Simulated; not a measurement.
# FePt3 (Pm-3m): magnetic orders compared

An exercise on one series of results from a longer session: the logs are not shown, and one member is left open.

Program: an electronic-structure code. Level of theory: DFT PBE, scalar-relativistic, plane waves, PAW. These are calculated values, not measurements.

## The starting structure

It takes space group Pm-3m (No. 221, cubic). The conventional cell has a = 3.864 Å, b = 3.864 Å, c = 3.864 Å, α = 90.00°, β = 90.00°, γ = 90.00°. Around Fe (site symmetry m-3m) lie 12 Pt at 2.73 Å. Pt (site symmetry 4/mmm) has 4 Fe at 2.73 Å and 8 Pt at 2.73 Å as nearest neighbours.

As a file:

```xyz
4
Lattice="3.8640 0.0000 0.0000 0.0000 3.8640 0.0000 0.0000 0.0000 3.8640" Properties=species:S:1:pos:R:3 pbc="T T T"
Fe    0.0000    0.0000    0.0000
Pt    0.0000    1.9320    1.9320
Pt    1.9320    0.0000    1.9320
Pt    1.9320    1.9320    0.0000
```

At PBE, an earlier run found 9.04 GPa for this cell of 14.423 Å³/atom (10×10×10 mesh). The cell is compressed at this level.

Set-up of the first run:

The input, input.yaml:

```yaml
crystal:
  lattice:
    - [0.0, 3.864, 3.864]
    - [3.864, 0.0, 3.864]
    - [3.864, 3.864, 0.0]
  atoms:
    - { symbol: Fe, position: [0.0, 0.0, 0.0], spin: 2.5 }
    - { symbol: Pt, position: [0.5, 0.0, 0.0] }
    - { symbol: Pt, position: [0.0, 0.5, 0.0] }
    - { symbol: Pt, position: [0.0, 0.0, 0.5] }
    - { symbol: Fe, position: [0.5, 0.5, 0.5], spin: 2.5 }
    - { symbol: Pt, position: [1.0, 0.5, 0.5] }
    - { symbol: Pt, position: [0.5, 1.0, 0.5] }
    - { symbol: Pt, position: [0.5, 0.5, 1.0] }
basis:
  ecutwfc: 420
  ecutrho_ratio: 4
kpoints:
  mp_grid: { grid: [8, 8, 8] }
hamiltonian:
  xc: pbe
scf:
  occupations: { method: gaussian, width: 0.05 }
  lower_state_search: "off"
output:
  forces: true
  stress: true
  eigenvalues: true
  populations: true
magnetization:
  spin_polarized: true
```

Started as:

```
dft run input.yaml --threads 4 --pin off --max-ram 10240MiB --backend cpu --events-out ev --progress --plain --runs-dir out
```

Among the steps run: Ferromagnetic, larger cell; Antiferromagnetic, propagation vector (1/2, 1/2, 1/2); Antiferromagnetic, propagation vector (0, 1/2, 1/2); Antiferromagnetic, propagation vector (0, 0, 1/2).

One table of the session follows, with a row left open; its other results are not shown here.

| order | above the lowest (meV/atom) | largest moment (μB) | pressure (GPa) |
| --- | --- | --- | --- |
| ferromagnetic | 22.9 | 3.27 | 9.0 |
| antiferromagnetic, propagation vector (1/2, 1/2, 1/2) | ? | ? | ? |
| antiferromagnetic, propagation vector (0, 1/2, 1/2) | 0.0 | 3.28 | 7.9 |
| antiferromagnetic, propagation vector (0, 0, 1/2) | 2.0 | 3.30 | 8.2 |

**Question.** Estimate the row for antiferromagnetic, propagation vector (1/2, 1/2, 1/2).

As computed: above the lowest (meV/atom): 24.1; largest moment (μB): 3.34; pressure (GPa): 9.0. In the column «above the lowest (meV/atom)» it is the highest.

The first row is the run of the earlier session that started with parallel moments (-10512.5648 eV/atom). A larger cell is measured against the parallel state in that same cell where that was run, so that mesh errors cancel.

The work goes on in this order: antiferromagnetic, propagation vector (0, 1/2, 1/2), the lowest.

Caveats from the session: Only these orders were tried, at zero temperature; the one found in experiment may not be among them. Spin–orbit coupling is left out, though the cell holds Pt; in elements this heavy it can shift levels and gaps by tenths of an eV.

Wall time of the runs, where recorded: PBE single point (7 runs, 4 to 8 atoms), 7.8 to 42 s each; PBE fixed-volume relaxation (8 atoms), 1.8 min. They ran on 4 threads of Arm Neoverse V1. This isn't a like-for-like benchmark. The hosts were shared, and the program was a development build.
